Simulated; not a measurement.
# Cu3Pt: the cost of one run

Computed with an electronic-structure code (DFT PBE, scalar-relativistic, plane waves, PAW, unless a step's input says otherwise).

1 further run of the same task is left out (set aside as unsound or not needed).

## 1. Starting point

Symmetry: Pm-3m, No. 221, cubic system. The conventional cell has a = 3.727 Å, b = 3.727 Å, c = 3.727 Å, α = 90.00°, β = 90.00°, γ = 90.00°. Around Cu (site symmetry 4/mmm) lie 8 Cu at 2.64 Å and 4 Pt at 2.64 Å. Pt (site symmetry m-3m) is surrounded by 12 Cu at 2.64 Å.

Coordinates:

```xyz
4
Lattice="3.7271 0.0000 0.0000 0.0000 3.7271 0.0000 0.0000 0.0000 3.7271" Properties=species:S:1:pos:R:3 pbc="T T T"
Cu    0.0000    1.8635    1.8635
Cu    1.8635    0.0000    1.8635
Cu    1.8635    1.8635    0.0000
Pt    0.0000    0.0000    0.0000
```

It is the result of an earlier relaxation at this level (volume 12.94 Å³/atom; gap on the mesh: none (metal)).

Bulk energy on matching settings, from an earlier run: -8099.7708 eV/atom.

## 2. Cutting the (111) slab

Planes are indexed in the bulk's conventional cell (Pm-3m (No. 221)), a = 3.727 Å, b = 3.727 Å, c = 3.727 Å, α = 90.00°, β = 90.00°, γ = 90.00°.

Cut from the relaxed bulk: a (111) slab, 12.9 Å thick as cut, with 15 Å of vacuum; its outer planes are Cu3Pt (top) and Cu3Pt (bottom).

The slab as cut. Layers, bottom to top:

| plane | atoms per cell | height over the lowest (Å) |
| --- | --- | --- |
| 1 | Cu3Pt | 0.00 |
| 2 | Cu3Pt | 2.15 |
| 3 | Cu3Pt | 4.30 |
| 4 | Cu3Pt | 6.46 |
| 5 | Cu3Pt | 8.61 |
| 6 | Cu3Pt | 10.76 |
| 7 | Cu3Pt | 12.91 |

## 3. The slab as cut, atoms at the bulk's places

A dipole layer in the vacuum cancels the field that periodic copies would set up if the slab's two faces differ.

input.yaml reads:

```yaml
crystal:
  lattice:
    - [5.2708773096, 0.0, 0.0]
    - [-2.6354386548, 4.5647136504, 0.0]
    - [0.0, 0.0, 27.9109599054]
  atoms:
    - { symbol: Cu, position: [0.1666666667, 0.8333333333, 0.2687116468] }
    - { symbol: Cu, position: [0.1666666667, 0.3333333333, 0.2687116468] }
    - { symbol: Cu, position: [0.6666666667, 0.8333333333, 0.2687116468] }
    - { symbol: Pt, position: [0.6666666667, 0.3333333333, 0.2687116468] }
    - { symbol: Cu, position: [0.8333333333, 0.1666666667, 0.3458077645] }
    - { symbol: Cu, position: [0.8333333333, 0.6666666667, 0.3458077645] }
    - { symbol: Cu, position: [0.3333333333, 0.1666666667, 0.3458077645] }
    - { symbol: Pt, position: [0.3333333333, 0.6666666667, 0.3458077645] }
    - { symbol: Cu, position: [0.5, 0.5, 0.4229038823] }
    - { symbol: Cu, position: [0.5, 0.0, 0.4229038823] }
    - { symbol: Cu, position: [0.0, 0.5, 0.4229038823] }
    - { symbol: Pt, position: [0.0, 0.0, 0.4229038823] }
    - { symbol: Cu, position: [0.1666666667, 0.8333333333, 0.5] }
    - { symbol: Cu, position: [0.1666666667, 0.3333333333, 0.5] }
    - { symbol: Cu, position: [0.6666666667, 0.8333333333, 0.5] }
    - { symbol: Pt, position: [0.6666666667, 0.3333333333, 0.5] }
    - { symbol: Cu, position: [0.8333333333, 0.1666666667, 0.5770961177] }
    - { symbol: Cu, position: [0.8333333333, 0.6666666667, 0.5770961177] }
    - { symbol: Cu, position: [0.3333333333, 0.1666666667, 0.5770961177] }
    - { symbol: Pt, position: [0.3333333333, 0.6666666667, 0.5770961177] }
    - { symbol: Cu, position: [0.5, 0.5, 0.6541922355] }
    - { symbol: Cu, position: [0.5, 0.0, 0.6541922355] }
    - { symbol: Cu, position: [0.0, 0.5, 0.6541922355] }
    - { symbol: Pt, position: [0.0, 0.0, 0.6541922355] }
    - { symbol: Cu, position: [0.1666666667, 0.8333333333, 0.7312883532] }
    - { symbol: Cu, position: [0.1666666667, 0.3333333333, 0.7312883532] }
    - { symbol: Cu, position: [0.6666666667, 0.8333333333, 0.7312883532] }
    - { symbol: Pt, position: [0.6666666667, 0.3333333333, 0.7312883532] }
basis:
  ecutwfc: 420
kpoints:
  mp_grid: { grid: [9, 9, 1] }
hamiltonian:
  xc: pbe
scf:
  occupations: { method: gaussian, width: 0.1 }
output:
  forces: true
  stress: true
  eigenvalues: true
efield:
  axis: 3
  dipole_correction: true
```

On the command line:

```
> dft run input.yaml --threads 4 --pin off --max-ram 10240MiB --backend cpu --events-out ev --progress --plain --runs-dir out
```

Q: Estimate wall time and peak memory on 4 threads of Intel Xeon at 2.70GHz, shared host.

About 1.9 min, with a peak of 4.6 GiB.
